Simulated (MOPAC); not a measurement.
# A workflow on C2H2BF (SMILES BC#CF), part 2 of 2

MOPAC 23.2.5. Earlier steps stand in the parts before.

**5. Base: a transition-state search at MNDOD (run 4)**

run.mop reads:

```
TS GNORM=0.1 CYCLES=150 MNDOD THREADS=1 AUX(PRECISION=6)
C2H2BF

B     -0.360611 1     0.452638 1    -0.382264 1
C      0.256975 1    -0.217447 1     0.668992 1
C      0.871787 1    -1.314723 1     0.307187 1
F      1.598207 1    -2.323211 1     0.634549 1
H      0.333113 1    -0.909887 1    -0.988745 1
H     -0.946705 1     1.374643 1    -0.712121 1
```

Run with:

```bash
$ mopac run.mop
```

run.out:

```text
MOPAC v23.2.5
MNDOD CALCULATION RESULTS

 *  MNDOD      - The MNDOD Hamiltonian to be used
 *  TS         - USE EF ROUTINE FOR TS SEARCH
 *  THREADS=1  - MULTI-THREADING NOT USED
 *  CYCLES=    - DO A MAXIMUM OF 150 STEPS
 *  GNORM      - EXIT WHEN GRADIENT NORM DROPS BELOW 0.100
 *  AUX        - OUTPUT AUXILIARY INFORMATION
TS GNORM=0.1 CYCLES=150 MNDOD THREADS=1 AUX(PRECISION=6)
 C2H2BF

   ATOM   CHEMICAL          X               Y               Z
  NUMBER   SYMBOL      (ANGSTROMS)     (ANGSTROMS)     (ANGSTROMS)

     1       B         -0.36061100  *   0.45263800  *  -0.38226400  *
     2       C          0.25697500  *  -0.21744700  *   0.66899200  *
     3       C          0.87178700  *  -1.31472300  *   0.30718700  *
     4       F          1.59820700  *  -2.32321100  *   0.63454900  *
     5       H          0.33311300  *  -0.90988700  *  -0.98874500  *
     6       H         -0.94670500  *   1.37464300  *  -0.71212100  *

          CARTESIAN COORDINATES

    NO.       ATOM           X           Y           Z

     1         B         -0.3606      0.4526     -0.3823
     2         C          0.2570     -0.2174      0.6690
     3         C          0.8718     -1.3147      0.3072
     4         F          1.5982     -2.3232      0.6345
     5         H          0.3331     -0.9099     -0.9887
     6         H         -0.9467      1.3746     -0.7121

           Empirical Formula: C2 H2 B F  =     6 atoms

      MOLECULAR POINT GROUP   :   Cs

      RHF CALCULATION, NO. OF DOUBLY OCCUPIED LEVELS = 10

          Transition state refinement using EF

          HESSIAN CALCULATED NUMERICALLY

 CYCLE:     1 TIME:   0.016 TIME LEFT:  2.00D  GRAD.:   227.131 HEAT:  138.0572
 CYCLE:     2 TIME:   0.004 TIME LEFT:  2.00D  GRAD.:   184.160 HEAT:  138.8271
 CYCLE:     3 TIME:   0.004 TIME LEFT:  2.00D  GRAD.:   105.587 HEAT:  139.6950
 CYCLE:     4 TIME:   0.004 TIME LEFT:  2.00D  GRAD.:    63.575 HEAT:  135.1486
 CYCLE:     5 TIME:   0.000 TIME LEFT:  2.00D  GRAD.:    82.291 HEAT:  127.7730
 CYCLE:     6 TIME:   0.004 TIME LEFT:  2.00D  GRAD.:    66.260 HEAT:  113.9753
 CYCLE:     7 TIME:   0.000 TIME LEFT:  2.00D  GRAD.:   102.411 HEAT:  113.4177
 CYCLE:     8 TIME:   0.004 TIME LEFT:  2.00D  GRAD.:   120.004 HEAT:  110.0299
 CYCLE:     9 TIME:   0.000 TIME LEFT:  2.00D  GRAD.:    94.321 HEAT:  107.7997
 CYCLE:    10 TIME:   0.004 TIME LEFT:  2.00D  GRAD.:    48.219 HEAT:  104.3682
 CYCLE:    11 TIME:   0.004 TIME LEFT:  2.00D  GRAD.:    55.481 HEAT:  103.2868
 CYCLE:    12 TIME:   0.004 TIME LEFT:  2.00D  GRAD.:    63.894 HEAT:  103.1945
 CYCLE:    13 TIME:   0.000 TIME LEFT:  2.00D  GRAD.:    68.279 HEAT:  102.3378
 CYCLE:    14 TIME:   0.004 TIME LEFT:  2.00D  GRAD.:    48.783 HEAT:  102.1492
 CYCLE:    15 TIME:   0.004 TIME LEFT:  2.00D  GRAD.:    15.163 HEAT:  101.4953
 CYCLE:    16 TIME:   0.000 TIME LEFT:  2.00D  GRAD.:     6.838 HEAT:  101.4422
 CYCLE:    17 TIME:   0.004 TIME LEFT:  2.00D  GRAD.:     5.649 HEAT:  101.4053
 CYCLE:    18 TIME:   0.000 TIME LEFT:  2.00D  GRAD.:     6.925 HEAT:  101.2359
 CYCLE:    19 TIME:   0.004 TIME LEFT:  2.00D  GRAD.:    10.883 HEAT:  101.1195
 CYCLE:    20 TIME:   0.000 TIME LEFT:  2.00D  GRAD.:    14.590 HEAT:  100.9668
 CYCLE:    21 TIME:   0.004 TIME LEFT:  2.00D  GRAD.:     6.772 HEAT:  100.9585
 CYCLE:    22 TIME:   0.000 TIME LEFT:  2.00D  GRAD.:     4.985 HEAT:  100.9442
 CYCLE:    23 TIME:   0.004 TIME LEFT:  2.00D  GRAD.:     4.635 HEAT:  100.9381
 CYCLE:    24 TIME:   0.000 TIME LEFT:  2.00D  GRAD.:     2.707 HEAT:  100.9338
 CYCLE:    25 TIME:   0.004 TIME LEFT:  2.00D  GRAD.:     4.947 HEAT:  100.9271
 CYCLE:    26 TIME:   0.004 TIME LEFT:  2.00D  GRAD.:     2.719 HEAT:  100.9250
 CYCLE:    27 TIME:   0.000 TIME LEFT:  2.00D  GRAD.:     3.583 HEAT:  100.9278
 CYCLE:    28 TIME:   0.004 TIME LEFT:  2.00D  GRAD.:     3.275 HEAT:  100.9245
 CYCLE:    29 TIME:   0.004 TIME LEFT:  2.00D  GRAD.:     1.915 HEAT:  100.9235
 CYCLE:    30 TIME:   0.000 TIME LEFT:  2.00D  GRAD.:     0.871 HEAT:  100.9240
 CYCLE:    31 TIME:   0.004 TIME LEFT:  2.00D  GRAD.:     3.789 HEAT:  100.9327
 CYCLE:    32 TIME:   0.000 TIME LEFT:  2.00D  GRAD.:     0.973 HEAT:  100.9227
 CYCLE:    33 TIME:   0.004 TIME LEFT:  2.00D  GRAD.:     0.485 HEAT:  100.9226
 CYCLE:    34 TIME:   0.000 TIME LEFT:  2.00D  GRAD.:     0.511 HEAT:  100.9225
 CYCLE:    35 TIME:   0.004 TIME LEFT:  2.00D  GRAD.:     0.340 HEAT:  100.9225
 CYCLE:    36 TIME:   0.000 TIME LEFT:  2.00D  GRAD.:     0.439 HEAT:  100.9224
 CYCLE:    37 TIME:   0.004 TIME LEFT:  2.00D  GRAD.:     0.280 HEAT:  100.9224
 CYCLE:    38 TIME:   0.000 TIME LEFT:  2.00D  GRAD.:     0.264 HEAT:  100.9224
 CYCLE:    39 TIME:   0.004 TIME LEFT:  2.00D  GRAD.:     0.393 HEAT:  100.9224
 CYCLE:    40 TIME:   0.000 TIME LEFT:  2.00D  GRAD.:     0.109 HEAT:  100.9223
 CYCLE:    41 TIME:   0.000 TIME LEFT:  2.00D  GRAD.:     0.100 HEAT:  100.9223
 CYCLE:    42 TIME:   0.004 TIME LEFT:  2.00D  GRAD.:     0.083 HEAT:  100.9223

     GRADIENT =  0.08345 IS LESS THAN CUTOFF =  0.10000

 -------------------------------------------------------------------------------
 TS GNORM=0.1 CYCLES=150 MNDOD THREADS=1 AUX(PRECISION=6)
 C2H2BF

     GEOMETRY OPTIMISED USING EIGENVECTOR FOLLOWING (TS).
     SCF FIELD WAS ACHIEVED

                              MNDOD CALCULATION

          FINAL HEAT OF FORMATION =        100.92228 KCAL/MOL =     422.25883 KJ/MOL

          COSMO AREA              =         96.11 SQUARE ANGSTROMS
          COSMO VOLUME            =         77.82 CUBIC ANGSTROMS

          GRADIENT NORM           =          0.08345          =       0.03407 PER ATOM
          IONIZATION POTENTIAL    =          8.876561 EV
          HOMO LUMO ENERGIES (EV) =         -8.877 -0.609
          NO. OF FILLED LEVELS    =         10
          MOLECULAR WEIGHT        =         55.8462         POINT GROUP:  C1

          MOLECULAR DIMENSIONS (Angstroms)

            Atom       Atom       Distance
            H     6    F     4     4.62228
            H     5    F     4     1.86976
            H     6    C     3     0.35989

          SCF CALCULATIONS        =         65

          WALL-CLOCK TIME         =      0.117 SECONDS
          COMPUTATION TIME        =      0.070 SECONDS

   ATOM   CHEMICAL          X               Y               Z
  NUMBER   SYMBOL      (ANGSTROMS)     (ANGSTROMS)     (ANGSTROMS)

     1       B         -0.38140282  *   0.69507916  *   0.05014374  *
     2       C          0.25557156  *  -0.43080128  *  -0.11300959  *
     3       C          0.80276515  *  -1.69850599  *   0.05193801  *
     4       F          1.60389499  *  -2.04153041  *   1.00723662  *
     5       H          0.68531707  *  -1.12934444  *  -1.17286266  *
     6       H         -1.01239823  *   1.63854002  *   0.01849626  *

                             CARTESIAN COORDINATES

   1    B       -0.381402816     0.695079161     0.050143745
   2    C        0.255571559    -0.430801281    -0.113009591
   3    C        0.802765150    -1.698505987     0.051938010
   4    F        1.603894990    -2.041530408     1.007236621
   5    H        0.685317074    -1.129344440    -1.172862662
   6    H       -1.012398235     1.638540018     0.018496261

           Empirical Formula: C2 H2 B F  =     6 atoms

      MOLECULAR POINT GROUP   :   C1

                  EIGENVALUES
 -47.45006 -33.95759 -23.11698 -19.08312 -17.10226 -16.68430 -16.28585 -12.29886
 -10.66627  -8.87656  -0.60926   1.01864   2.05734   2.99469   3.21231   5.17983
   6.22523   8.12435

              NET ATOMIC CHARGES AND DIPOLE CONTRIBUTIONS

  ATOM NO.   TYPE          CHARGE      No. of ELECS.   s-Pop       p-Pop
    1          B           0.164772        2.8352     1.22869     1.60653
    2          C          -0.582652        4.5827     1.23440     3.34825
    3          C           0.134733        3.8653     1.41589     2.44937
    4          F          -0.138164        7.1382     1.86645     5.27171
    5          H           0.333078        0.6669     0.66692
    6          H           0.088232        0.9118     0.91177
 DIPOLE           X         Y         Z       TOTAL
 POINT-CHG.    -0.895     0.899    -2.147     2.494
 HYBRID         0.146     0.990     0.637     1.186
 SUM           -0.748     1.889    -1.510     2.531

          ATOMIC ORBITAL ELECTRON POPULATIONS

     Atom    s        px        py        pz
    1  B   1.22869   0.57553   0.69152   0.33949
    2  C   1.23440   1.22988   0.98302   1.13535
    3  C   1.41589   0.55956   1.04697   0.84285
    4  F   1.86645   1.69615   1.91853   1.65703
    5  H   0.66692
    6  H   0.91177

 *                    *
 * JOB ENDED NORMALLY *
 *                    *

 TOTAL JOB TIME:             0.12 SECONDS

 == MOPAC DONE ==
```

It took 0.14 s on 1 thread of Arm Neoverse V2, shared host.

Step by step:

```
step  energy from the first frame kept (eV)  largest force (eV/Å)
   0                                 0.0000                6.4021
   2                                 0.0710                2.9904
   4                                -0.4460                2.1081
   6                                -1.0685                2.7049
   8                                -1.3121                2.6809
  10                                -1.5078                1.5690
  12                                -1.5489                2.3313
  14                                -1.5855                0.3892
  16                                -1.5894                0.1867
  18                                -1.6018                0.3455
  20                                -1.6088                0.1841
  22                                -1.6096                0.1209
  24                                -1.6101                0.1499
  26                                -1.6101                0.1106
  28                                -1.6103                0.0623
  30                                -1.6099                0.1300
  32                                -1.6103                0.0154
  34                                -1.6103                0.0095
  36                                -1.6103                0.0085
  38                                -1.6103                0.0123
  40                                -1.6103                0.0031
  41                                -1.6103                0.0021
```

After the run. Bond lengths: B1–C2 1.304 Å, C2–C3 1.391 Å, C3–F4 1.293 Å, B1–H6 1.135 Å. Angles: B1–C2–C3 164.7°, C2–C3–F4 125.0°, C2–B1–H6 170.2°. A long bond or contact: C2–H5 1.340 Å.

**6. Base: vibrational wavenumbers at MNDOD (run 5)**

input.mop reads:

```
mndod force thermo aux(precision=6) threads=1
frequencies of C2H2BF

B -0.381403 1 0.695079 1 0.050144 1
C 0.255572 1 -0.430801 1 -0.113010 1
C 0.802765 1 -1.698506 1 0.051938 1
F 1.603895 1 -2.041530 1 1.007237 1
H 0.685317 1 -1.129344 1 -1.172863 1
H -1.012398 1 1.638540 1 0.018496 1
```

Run with:

```bash
$ mopac input.mop
```

input.out, cut to the lines that bear on the results:

```text
MOPAC v23.2.5
MNDOD CALCULATION RESULTS
[...]
           Empirical Formula: C2 H2 B F  =     6 atoms
      MOLECULAR POINT GROUP   :   C1
[...]
 DIPOLE           X         Y         Z       TOTAL
 POINT-CHG.    -0.945    -1.954     1.229     2.494
 HYBRID        -0.863     0.240    -0.778     1.186
 SUM           -1.808    -1.714     0.451     2.531
          GRADIENT NORM =   0.09692
[...]
         ENERGY IS NOT MEANINGFULL. ZERO POINT ENERGY PRINTED
[...]
 FREQUENCY         -2286.35         C 3 -- H 5         -53.8% (-94.5%)     37.1%
[...]
 FREQUENCY           246.52         B 1 -- C 2         +32.2% (166.9%)      0.0%
[...]
 FREQUENCY          1697.48         C 3 -- F 4         +44.5% ( 88.7%)     99.9%
[...]
 FREQUENCY          1859.23         B 1 -- C 2         +31.9% ( 83.1%)     97.4%
[...]
 FREQUENCY          2529.68         C 3 -- H 5         +47.9% ( 94.5%)     85.0%
[...]
 FREQUENCY          3068.69         B 1 -- H 6         +96.1% ( 99.6%)    100.0%
[...]
   TEMP. (K)   PARTITION FUNCTION   H.O.F.    ENTHALPY  HEAT CAPACITY ENTROPY
                                   KCAL/MOL   CAL/MOLE    CAL/K/MOL  CAL/K/MOL
 298.00  VIB.     0.2286D+01                   930.8297     7.3313     4.7669
         ROT.     0.2640D+05                   888.3052     2.9809    23.2131
         INT.     0.6035D+05                  1819.1350    10.3122    27.9800
         TRA.     0.4035D+27                  1480.5087     4.9681    37.9792
         TOT.                      100.922    3299.6437    15.2803    65.9592
 200.00  VIB.     0.1422D+01                   337.6383     4.6698     2.3884
         ROT.     0.1451D+05                   596.1780     2.9809    22.0243
[...]
           FORCE CONSTANT IN CARTESIAN COORDINATES (Millidynes/A)
    ATOM   CHEMICAL       X               Y               Z
   NUMBER   SYMBOL  FORCE CONSTANT  FORCE CONSTANT  FORCE CONSTANT
      1       B       14.881480        1.554464        0.948399
      2       C       16.927351        0.968612        1.513260
      3       C        7.770309        3.493900        6.552807
      4       F        3.409558        4.333715        6.051943
      5       H       -2.184091        2.767089        0.428033
      6       H        4.898468        0.370644        0.309315
[...]
 * JOB ENDED NORMALLY *
[...]
```

It took 0.08 s on 1 thread of Arm Neoverse V2, shared host.

**7. Base: the intrinsic reaction coordinate at MNDOD (path step 0.1 angstrom) (run 6)**

mol.mop reads:

```
MNDOD CYCLES=60 IRC=1* X-PRIORITY=0.1 AUX(PRECISION=6) THREADS=1
C2H2BF

B     -0.381403 +1     0.695079 +1     0.050144 +1
C      0.255572 +1    -0.430801 +1    -0.113010 +1
C      0.802765 +1    -1.698506 +1     0.051938 +1
F      1.603895 +1    -2.041530 +1     1.007237 +1
H      0.685317 +1    -1.129344 +1    -1.172863 +1
H     -1.012398 +1     1.638540 +1     0.018496 +1
```

Run with:

```bash
$ mopac mol.mop
```

mol.out, cut to the lines that bear on the results:

```text
MOPAC v23.2.5
MNDOD CALCULATION RESULTS
[...]
          CARTESIAN COORDINATES
    NO.       ATOM           X           Y           Z
     1         B         -0.3814      0.6951      0.0501
     2         C          0.2556     -0.4308     -0.1130
     3         C          0.8028     -1.6985      0.0519
     4         F          1.6039     -2.0415      1.0072
     5         H          0.6853     -1.1293     -1.1729
     6         H         -1.0124      1.6385      0.0185
           Empirical Formula: C2 H2 B F  =     6 atoms
      MOLECULAR POINT GROUP   :   C1
[...]
 DIPOLE           X         Y         Z       TOTAL
 POINT-CHG.    -0.945    -1.954     1.229     2.494
 HYBRID        -0.863     0.240    -0.778     1.186
 SUM           -1.808    -1.714     0.451     2.532
          GRADIENT NORM =   0.14100
[...]
     POINT   POTENTIAL  +  ENERGY LOST   =   TOTAL      ERROR    REF%   MOVEMENT
       1     100.92228      0.00000        100.92228   0.00000     1   %  0.0000
[...]
     POINT   POTENTIAL  +  ENERGY LOST   =   TOTAL      ERROR    REF%   MOVEMENT
       1     100.92228      0.00000        100.92228   0.00000     1   %  0.0000
[...]
 * JOB ENDED NORMALLY *
[...]
```

Run time: 1.3 s. Hardware: 1 thread of Arm Neoverse V2, shared host.

Steps, from the record of the run:

```
step  energy from the first frame kept (eV)
   0                                 0.0000
   3                                 0.1063
   6                                 0.5041
   9                                 1.2619
  12                                 2.3535
  15                                 3.4723
  18                                 3.7033
  21                                 3.0465
  24                                 2.4522
  27                                 2.1374
  30                                 2.0215
  33                                 1.9507
  36                                 1.8903
  39                                 1.8389
  42                                 1.7968
  45                                 1.7646
  48                                 1.7422
  51                                 1.7304
  52                                 1.7289
```

**8. Summary of results**

The summary covers parts 1 to 2.

| quantity | value |
| --- | --- |
| run 1, MNDOD: dipole moment | 0.28 D |
| run 1, MNDOD: HOMO energy | -10.76 eV |
| run 1, MNDOD: LUMO energy | -0.32 eV |
| run 1, MNDOD: HOMO–LUMO gap | 10.44 eV |
| run 1, MNDOD: heat of formation | 4.2 kcal/mol |
| base, run 2: dipole moment | 1.34 D |
| base, run 2: HOMO energy | -9.71 eV |
| base, run 2: LUMO energy | -0.78 eV |
| base, run 2: HOMO–LUMO gap | 8.93 eV |
| base, run 2: heat of formation | 13.9 kcal/mol |
| run 3, MNDOD: dipole moment | 0.48 D |
| run 3, MNDOD: HOMO energy | -7.96 eV |
| run 3, MNDOD: LUMO energy | -1.20 eV |
| run 3, MNDOD: HOMO–LUMO gap | 6.77 eV |
| run 3, MNDOD: heat of formation | 136.9 kcal/mol |
| base, run 4: dipole moment | 2.53 D |
| base, run 4: HOMO energy | -8.88 eV |
| base, run 4: LUMO energy | -0.61 eV |
| base, run 4: HOMO–LUMO gap | 8.27 eV |
| base, run 4: heat of formation | 100.9 kcal/mol |
| base, run 5: heat of formation | 100.9 kcal/mol |
| base, run 5: lowest harmonic wavenumber | 2286i cm⁻¹ (imaginary) |
| base, run 5: highest harmonic wavenumber | 3069 cm⁻¹ |
| base, run 6: heat of formation | 100.9 kcal/mol |

In words: The optimisation (run 1, MNDOD) took 14 steps and changed the energy by -0.035 eV. The optimisation (base, run 2) took 23 steps and changed the energy by -7.060 eV. Bonds broke or formed on the way. 1 mode is imaginary (lowest 2286i cm⁻¹): a first-order saddle point.
